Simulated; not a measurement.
# LiBeH3: response at fixed volumes, part 2 of 2

The task, for LiBeH3: find the volume at zero pressure and compute its response at set volumes.

DFT PBE+D3(BJ), scalar-relativistic, plane waves, PAW. The steps go on from the part before. The cell was made up by rule, so the compound may not exist in this form.

**7. Phonons at Γ at 1.000 V0**

input.yaml

```yaml
crystal:
  lattice:
    - [3.1127, 0.0, 0.0]
    - [0.0, 3.1127, 0.0]
    - [0.0, 0.0, 3.1127]
  atoms:
    - { symbol: Li, position: [0.0, 0.0, 0.0] }
    - { symbol: Be, position: [0.5, 0.5, 0.5] }
    - { symbol: H, position: [0.5, 0.5, 0.0] }
    - { symbol: H, position: [0.5, 0.0, 0.5] }
    - { symbol: H, position: [0.0, 0.5, 0.5] }
basis:
  ecutwfc: 420
kpoints:
  mp_grid: { grid: [10, 10, 10] }
hamiltonian:
  xc: pbe
  dispersion: d3bj
scf:
  occupations: { method: fixed }
output:
  eigenvalues: true
phonons:
  method: dfpt
  dielectric: true
  rigid_motions: translations
  eigenvectors: true
```

Launch:

```bash
> dft run input.yaml --threads 2 --pin off --max-ram 5120MiB --backend cpu --events-out ev --progress --plain --runs-dir out
```

Log:

```text
Warning: RAYON_NUM_THREADS=2 ignored (pool sized by the plan → 2); use --threads N
Engine: dft, x86_64-unknown-linux-gnu
Pseudopotentials: kind: paw
Pseudopotential: Li, paw, valence charge 3, recommended cutoff 420 eV (normal), Li.paw
Pseudopotential: Be, paw, valence charge 2, recommended cutoff 420 eV (normal), Be.paw
Pseudopotential: H, paw, valence charge 1, recommended cutoff 420 eV (normal), H.paw
Functional definition: PBE
  parameter kappa = 0.804
  parameter beta = 0.06672455060314922
  exchange = pbe_x(kappa = kappa, mu = beta*pi^2/3)
  correlation = pbe_c(beta = beta)
Crystal: 5 atoms, lattice volume = 30.159 Å³
Basis set: ecut = 420 eV, 619 PW (Γ), exchange–correlation on 48×48×48 points (8 copies of the dense FFT grid, shifted against one another)
Bands: 9, of which v1, the nominal top of the filled ones, is band 4 counted from 1 (3 counted from 0)
Symmetry: 48 space group operations
k-points: 312 of 1000 (irreducible under 2 space group operations, time reversal used)
Non-local potential: Li, projectors of the file, l = 0: 3, l = 1: 2, l = 2: 1
Non-local potential: Be, projectors of the file, l = 0: 2, l = 1: 2, l = 2: 1
Non-local potential: H, projectors of the file, l = 0: 2, l = 1: 1
PAW form: soft (Blöchl's): semilocal exchange-correlation on the pseudo side does not see the compensation charge
PAW one-centre angular grid: Li, 110 points (default); XC on 64 Gauss nodes
PAW one-centre angular grid: Be, 110 points (default); XC on 64 Gauss nodes
PAW one-centre angular grid: H, 110 points (default); XC on 64 Gauss nodes
Initial density: superposition of atomic densities (neutral atoms: chi_scale 0, normalization atom), corrected by the library's trained network
Initial wavefunctions: pseudopotential atomic-orbital guess
Functional: x = pbe(κ = 0.804, μ = 0.2195149727645171), c = pbe(β = 0.06672455060314922)
SCF iter   1: F=—  HF=-346.381871 eV  |F-HF|=—  |Δ(HF+E_count)|=         —  Δρ=1.77e-3  dr2=1.19e-3  ethr=1.77e-3  ⟨swp⟩=4.3  Hψ=18054  notcnv=0  defer=766
preconditioner: auto → none  [insulator: Δε(μ)=1.453 eV  Ē_g=12.380 eV  n_scr=6 (ndim 8)  ℏωp=16.6 eV  f_vac=0.000  ε∞_Penn≈2.8]
SCF iter   2: F=—  HF=-346.381170 eV  |F-HF|=—  |Δ(HF+E_count)|=   7.01e-4  Δρ=7.20e-4  dr2=1.70e-4  ethr=1.49e-5  ⟨swp⟩=2.0  Hψ=5942  notcnv=0  defer=925
SCF iter   3: F=—  HF=-346.381043 eV  |F-HF|=—  |Δ(HF+E_count)|=   1.27e-4  Δρ=6.91e-5  dr2=8.55e-7  ethr=2.13e-6  ⟨swp⟩=2.0  Hψ=4019  notcnv=0  defer=925
SCF iter   4: F=—  HF=-346.381043 eV  |F-HF|=—  |Δ(HF+E_count)|=   3.63e-7  Δρ=1.78e-5  dr2=9.90e-8  ethr=1.07e-8  ⟨swp⟩=2.0  Hψ=3556  notcnv=0  defer=312
SCF iter   5: F=—  HF=-346.381043 eV  |F-HF|=—  |Δ(HF+E_count)|=   3.34e-8  Δρ=3.13e-6  dr2=3.48e-9  ethr=1.24e-9  ⟨swp⟩=2.0  Hψ=3402  notcnv=0  defer=312
SCF iter   6: F=-346.381043 eV  HF=-346.381043 eV  |F-HF|=1.65e-12  |Δ(HF+E_count)|=  9.82e-10  Δρ=2.23e-7  dr2=1.23e-11  ethr=1.25e-12  ⟨swp⟩=7.9  Hψ=15935  notcnv=0
SCF 1 converged in 6 iterations: F = -346.381043 eV  dr2 = 1.23e-11
DFPT response loops at Γ: preconditioner auto → none (the input reference at scf.mixing.eps_inf says where Resta's filter doesn't serve); β = 0.50; Broyden in place of MSR1
── the response to a field inside a basis, on 12×12×12 k-points: an SCF that follows is theirs, and a resumed run solves both again ──
Bands: 5, of which v1, the nominal top of the filled ones, is band 4 counted from 1 (3 counted from 0)
k-points: 56 of 1728
Initial density: handed on by an earlier stage of this run
Initial wavefunctions: pseudopotential atomic-orbital guess (no wavefunctions were taken with the density)
Eigensolver: Dense (56 Hₖ)
SCF iter   1: F=—  HF=-346.382800 eV  |F-HF|=—  |Δ(HF+E_count)|=         —  Δρ=4.25e-4  dr2=7.92e-6  ethr=1.00e-1
preconditioner: auto → none  [insulator: Δε(μ)=1.839 eV  Ē_g=9.045 eV  n_scr=6 (ndim 8)  ℏωp=16.6 eV  f_vac=0.000  ε∞_Penn≈4.4]
SCF iter   2: F=—  HF=-346.382812 eV  |F-HF|=—  |Δ(HF+E_count)|=   1.20e-5  Δρ=2.17e-4  dr2=2.04e-6  ethr=9.90e-8
SCF iter   3: F=-346.382816 eV  HF=-346.382816 eV  |F-HF|=5.15e-9  |Δ(HF+E_count)|=   4.70e-6  Δρ=6.53e-6  dr2=3.41e-9  ethr=2.55e-8
SCF 1 converged in 3 iterations: F = -346.382816 eV  dr2 = 3.41e-9
DFPT response loops at Γ: mixed as the last ones told, above
WARN: field response: ε∞ stands inside a basis, on 12×12×12 points; the force constants stand on the 10×10×10 k-mesh, whose period is 10.80 times the interband length at k = (0.0000, 0.0000, 0.0000), direct gap 3.283 eV, under 14: take them and everything formed from them as unconverged, and compare with a denser kpoints.mp_grid
SCF converged after 6 iterations
Free energy (F): -346.381043 eV
Harris-Foulkes:  -346.381043 eV  (|F-HF|=1.65e-12)
Internal energy: -346.381043 eV  (E = F + TS)
E sigma→0 (E₀):  -346.381043 eV
Fermi energy:    4.593640 eV
--- Per-component energies (eV) ---
  E_band       = -93.086316
  E_kinetic    = 86.659597
  E_local      = -141.147429  (includes V_loc(G=0)·N_el)
  E_nonlocal   = -24.426264
  E_hartree    = 36.821109
  E_xc         = -59.101822
  E_vxc        = -71.672511  (∫ρ·V_xc dr)
  E_paw        = -82.119958  (= ΣΔE_a)
  E_vpaw       = -16.138579  (= ΣTr[D̂ρ^β])
  E_aug_tail   = -0.003341  (compensation charges beyond the density's cutoff)
  E_ewald      = -162.264200
  E_disp       = -0.798733  (pairwise vdW)
  E_smearing   = -0.000000  (= −TS)
  E_closure    = -0.000000  (closes the sum)
  Σ components = -346.381043   (vs F -346.381043, Δ=0.00e0)
--- Band table (eV; the first three rows and the last of 312) ---
  k-point 0: bands = ["-42.7107", "-6.7192", "3.8041", "3.8041", "7.0872", "7.0872", "7.0872", "15.3749", "18.4472"]
  k-point 1: bands = ["-42.7102", "-6.6083", "2.7021", "3.8701", "7.2157", "7.2157", "8.3223", "15.4516", "17.8501"]
  k-point 2: bands = ["-42.7087", "-6.2792", "0.9333", "4.0513", "7.5909", "7.5909", "10.3860", "15.7734", "16.6216"]
  k-point 311: bands = ["-42.6944", "-0.7322", "-0.7322", "-0.7322", "6.0552", "6.6287", "6.6287", "6.6287", "14.8541"]
--- Phonons (Γ-DFPT): 4 representative perturbations + reference, on 312 of 1000 k-points (Σ response iterations 14) ---
  k mesh reduced under 2 symmetry operations, with k and −k counted as one. Each operation leaves every solved perturbation unchanged. A smaller set is not considered because the run solves the response to a homogeneous field
  ASR residual: 1.128e-4 → 0.000e0 eV/Å²; symmetrization residual: 1.485e-7 eV/Å²
  pairwise dispersion correction: d3bj (s6 = 1.0, s8 = 0.7875, a1 = 0.4289, a2_bohr = 4.4407), with the weights of each atom's references fixed at the reference crystal's, and the forces and stress that the weights' published response gives there kept as a pressure on the atom's counted neighbours (hamiltonian.dispersion)
  ASR residual per site (eV/Å²): 7.36e-6 4.88e-5 1.13e-4 1.13e-4 1.13e-4
  Γ frequencies (cm⁻¹): 0.00 0.00 0.00 154.19 154.19 154.19 583.56 583.56 583.56 832.47 832.47 832.47 1489.11 1489.11 1489.11
  ε∞ (high-frequency dielectric tensor):
        6.074680     0.000000     0.000000
        0.000000     6.074680     0.000000
        0.000000     0.000000     6.074680
  ε⁰ (static dielectric tensor: ions relaxed, cell fixed):
       64.869671     0.000000     0.000000
        0.000000    64.869671    -0.000000
        0.000000    -0.000000    64.869671
  ε⁰ − ε∞ (ionic part):
       58.794991     0.000000     0.000000
        0.000000    58.794991    -0.000000
        0.000000    -0.000000    58.794991
  softest optical mode at Γ: 154.19 cm⁻¹; the repairs (sum rule, projections) moved no ω² at Γ by more than (5.57 cm⁻¹)²
  Born effective charges Z* (e; rows j = field, columns β = displacement):
    site 0:
         1.23098    0.00000    0.00000
        -0.00000    1.23098    0.00000
        -0.00000    0.00000    1.23098
    site 1:
         2.14701    0.00000    0.00000
         0.00000    2.14701    0.00000
        -0.00000    0.00000    2.14701
    site 2:
        -0.73422   -0.00000    0.00000
         0.00000   -0.73422    0.00000
         0.00000   -0.00000   -1.90953
    site 3:
        -0.73422    0.00000   -0.00000
         0.00000   -1.90953    0.00000
        -0.00000    0.00000   -0.73422
    site 4:
        -1.90953   -0.00000    0.00000
        -0.00000   -0.73422    0.00000
        -0.00000    0.00000   -0.73422
  Z* charge neutrality: 2.765e-3 e pre-enforcement
  solved inside a basis spanned on kpoints, on 12×12×12 k-points, its susceptibility summed on 16×16×16: ε∞ is read to err by 3.0e-2, Z* by 2.1e-2 e (field_mesh: kpoints solves on kpoints); Z* is corrected for what the basis lacks
  optical modes at Γ without the LO–TO term, one row a degenerate level:
      ω (cm⁻¹)  modes    IR ((D/Å)²/amu)
        154.19      3            42.9585
        583.56      3           216.2653
        832.47      3             0.0000
       1489.11      3           115.6872
  optical modes at Γ + LO–TO along q̂ = [1.0000, 0.0000, 0.0000]:
      ω (cm⁻¹)  modes    IR ((D/Å)²/amu)
        154.19      2            28.6390
        251.30      1             0.7247
        583.56      2           144.1768
        832.47      3             0.0000
       1015.96      1            38.3811
       1489.11      2            77.1248
       1715.03      1            85.8646
  optical modes at Γ + LO–TO along q̂ = [0.0000, 1.0000, 0.0000]:
      ω (cm⁻¹)  modes    IR ((D/Å)²/amu)
        154.19      2            28.6390
        251.30      1             0.7247
        583.56      2           144.1768
        832.47      3             0.0000
       1015.96      1            38.3811
       1489.11      2            77.1248
       1715.03      1            85.8646
  optical modes at Γ + LO–TO along q̂ = [0.0000, 0.0000, 1.0000]:
      ω (cm⁻¹)  modes    IR ((D/Å)²/amu)
        154.19      2            28.6390
        251.30      1             0.7247
        583.56      2           144.1768
        832.47      3             0.0000
       1015.96      1            38.3811
       1489.11      2            77.1248
       1715.03      1            85.8646
```

Run time: 44 s. Hardware: 2 threads of AMD EPYC (Zen 3), shared host; peak memory 0.61 GiB.

The optical modes at Γ, the three translations left out and without the macroscopic field of LO modes (i: imaginary):

```csv
cm⁻¹,modes,IR intensity ((D/Å)²/amu)
154,3,42.96
584,3,216.27
832,3,0.00
1489,3,115.69
```

Displacements in the lowest optical mode (154 cm⁻¹), eigenvector over the root of the mass, scaled so that the longest move is 1. It is one member of a degenerate level, so its direction within the level is arbitrary.

```
atom     x      y      z
 Li1  0.00   0.70   0.72
 Be2  0.00  -0.36  -0.37
  H3  0.00  -0.56  -0.49
  H4  0.00  -0.47  -0.58
  H5  0.00  -0.56  -0.58
```

Displacements in the highest mode (1489 cm⁻¹), eigenvector over the root of the mass, scaled so that the longest move is 1. It is one member of a degenerate level, so its direction within the level is arbitrary.

| atom | x | y | z |
| --- | --- | --- | --- |
| Li1 | 0.00 | 0.00 | 0.00 |
| Be2 | 0.00 | 0.00 | -0.03 |
| H3 | 0.00 | 0.06 | 1.00 |
| H4 | 0.00 | -0.16 | -0.35 |
| H5 | 0.00 | 0.06 | -0.35 |

Diagonal Born charges in e, distinct sites:

```
atom   Z*xx   Z*yy   Z*zz   mean
 Li1   1.23   1.23   1.23   1.23
 Be2   2.15   2.15   2.15   2.15
  H3  -0.73  -0.73  -1.91  -1.13
```

Each polar mode adds Δε = (4.92064×10⁷/V)·S/ν² along x (S its oscillator strength in e²/amu, ν in cm⁻¹, V = 30.16 Å³):

```csv
ν (cm⁻¹),S_xx,Δε
154.2,0.6207,42.60
583.6,3.1247,14.97
1489.1,1.6715,1.23
```

The sum is 58.80; with ε∞,xx = 6.07 that makes 64.87, and the run's static tensor has 64.87.

For a wave vector along x the longitudinal modes lie at 251, 1016, 1715 cm⁻¹. The Lyddane–Sachs–Teller product Π(ν_LO/ν_TO)² = 10.68 matches ε0/ε∞ = 10.68.

**8. Elastic constants at 1.000 V0**

Edit input.yaml of step 7 so:

```diff
@@ -21,7 +21,7 @@
 output:
+  forces: true
+  stress: true
   eigenvalues: true
-phonons:
-  method: dfpt
-  dielectric: true
-  rigid_motions: translations
-  eigenvectors: true
+elastic:
+  mode: relaxed_ion
+  stencil: two_point
```

Launch:

```bash
> dft run input.yaml --threads 2 --pin off --max-ram 5120MiB --backend cpu --events-out ev --progress --plain --runs-dir out
```

Log (excerpt; [...] marks lines left out):

```text
Warning: RAYON_NUM_THREADS=2 ignored (pool sized by the plan → 2); use --threads N
[...]
[... 5 set-up lines as earlier in the session ...]
[...]
Crystal: 5 atoms, lattice volume = 30.159 Å³
Basis set: ecut = 420 eV, 619 PW (Γ), exchange–correlation on 48×48×48 points (8 copies of the dense FFT grid, shifted against one another)
Bands: 9, of which v1, the nominal top of the filled ones, is band 4 counted from 1 (3 counted from 0)
[... 2 set-up lines as earlier in the session ...]
k-points: 56 of 1000
[...]
  moduli (Voigt/Reuss/Hill, GPa): K = 66.76/66.76/66.76   G = 56.10/53.66/54.88   E = 129.23   ν = 0.177
  mechanically stable: yes (min eigenvalue of sym C = 65.26 GPa)
  strain η (Voigt 11):  stress-route row diagonal C_11 = 123.25 GPa, energy-path curvature d²(F+E_count+ΔE)/dδ²/Ω₀ = 123.21 GPa
         δ    σ_11 (GPa)             F (eV)   n_scf  n_hpsi   n_pw
    -2.000e-3       0.2448        -346.3811577       6   17296    624   relax 0 steps, max|allowed force component| 1.73e-31 eV/Å
     2.000e-3       0.7378        -346.3807981       6   17872    624   relax 0 steps, max|allowed force component| 2.94e-30 eV/Å
  strain η (Voigt 23):  stress-route row diagonal C_44 = 65.26 GPa, energy-path curvature d²(F+E_count+ΔE)/dδ²/Ω₀ = 65.31 GPa
         δ    σ_23 (GPa)             F (eV)   n_scf  n_hpsi   n_pw
    -2.000e-3      -0.1305        -346.3810106       6   26151    624   relax 0 steps, max|allowed force component| 7.49e-31 eV/Å
     2.000e-3       0.1305        -346.3810106       9   30353    624   relax 0 steps, max|allowed force component| 6.71e-31 eV/Å
```

It took 13 s on 2 threads of AMD EPYC (Zen 3), shared host; peak memory 0.37 GiB.

The cell stands under -0.5 GPa, so these are stress–strain coefficients at that pressure.

What follows for a polycrystal (Hill averages; density 1.045 g/cm³):

| quantity | value |
| --- | --- |
| bulk modulus B | 66.8 GPa |
| shear modulus G | 54.9 GPa |
| B/G | 1.22 |
| universal anisotropy index | 0.23 |
| sound speeds v_l, v_t | 11573, 7248 m/s |
| Debye temperature Θ | 1306 K |

Young's modulus by Cartesian direction:

```csv
direction,E (GPa)
"(1, 0, 0)",105
"(0, 1, 0)",105
"(0, 0, 1)",105
"(1, 1, 0)",134
"(1, 0, 1)",134
"(0, 1, 1)",134
"(1, 1, 1)",148
```

**9. Summary of results**

This closing draws on all 2 parts.

| quantity | value |
| --- | --- |
| reference volume V0, last point of the coarse search | 6.03 Å³/atom at -0.4 GPa |
| pressure, gap at 1.000 V0 | -0.5 GPa, 1.46 eV |
| optical modes at Γ (without the LO field) | 154 to 1489 cm⁻¹ |
| ε∞, principal values | 6.07 |
| ε0 with the ions free | 64.9 |
| mean Born charges | Li +1.23, Be +2.15, H -1.13 e |
| LO modes for q along x | 251, 1016, 1715 cm⁻¹ |
| C11, C12, C44 (relaxed-ion) | 123, 39, 65 GPa |
| B, G, E (Hill) (relaxed-ion) | 67, 55, 129 GPa |
| Poisson ratio (relaxed-ion) | 0.18 |
| Debye temperature | 1306 K |

All optical modes at Γ are real, so no distortion that keeps the cell lowers the energy to second order; that says nothing of other wave vectors. The ions give 91 % of the static dielectric constant, most of it from the mode at 154 cm⁻¹. The log warns that the force constants on this k mesh, and the frequencies and static response formed from them, are not converged. It is stable against strain: the least eigenvalue of C is 65 GPa. B/G = 1.22 lies under 1.75, which by Pugh's rule of thumb suggests brittle behaviour; Young's modulus ranges from about 105 to 148 GPa with direction.

These are semilocal Kohn-Sham gaps, which aren't the measured quantity. Such gaps usually fall short of the measured ones.
